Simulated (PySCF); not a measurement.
# C2N2Sm (Sm(NC)2+): the cost of one run

The runs use PySCF 2.14.0; PBE0, Sm lcecp-1-SVP with ECP51, N def2-SVP, C def2-SVP; scalar-relativistic core potentials, no spin–orbit coupling.

1 further run of the same task is left out (for a known fault of the program).

**1. Where the work starts**

5 atoms, charge 1, spin multiplicity 1.

Bond lengths: Sm1–N2 2.378 Å, Sm1–N4 2.378 Å, N2–C3 1.180 Å, N4–C5 1.180 Å. Angles: N2–Sm1–N4 131.8°, Sm1–N2–C3 180.0°, Sm1–N4–C5 180.0°.

As a file:

```xyz
5

Sm    0.0000    0.0000    0.0000
N     2.1710    0.0000    0.9716
C     3.2480    0.0000    1.4536
N    -2.1710    0.0000    0.9716
C    -3.2480    0.0000    1.4536
```

Formal oxidation states: Sm +3. Each metal's 5 4f electrons lie in its core potential, so multiplicities, spins and levels count the valence alone.

**2. SCF at the start, singlet**

Input file run.py (the lines that set the calculation):

```python
mol = gto.M(atom='''
Sm     0.00000     0.00000     0.00000
N      2.17100     0.00000     0.97160
C      3.24800     0.00000     1.45360
N     -2.17100     0.00000     0.97160
C     -3.24800     0.00000     1.45360''',
    basis={'Sm': 'lcecp-1-SVP', 'N': 'def2-SVP', 'C': 'def2-SVP'},
    ecp={'Sm': 'lcecp-1-SVP'},
    charge=1, spin=0)
mf = dft.RKS(mol, xc='PBE0')
mf.grids.atom_grid = (50, 194)  # f atoms: unpruned, at least (60, 302)
mf = mf.density_fit()  # fitting sets: Sm AutoAux, N def2-universal-JKFIT, C def2-universal-JKFIT
mf.conv_tol = 1e-08; mf.max_cycle = 55
mf.kernel(dm0)  # dm0: free metal ions and neutral atoms
```

The run is started by

```
$ OMP_NUM_THREADS=2 python run.py
```

Q: Estimate wall time and peak memory on 2 threads of Arm Neoverse V2, shared host.

About 2 s, with a peak of 0.43 GiB.
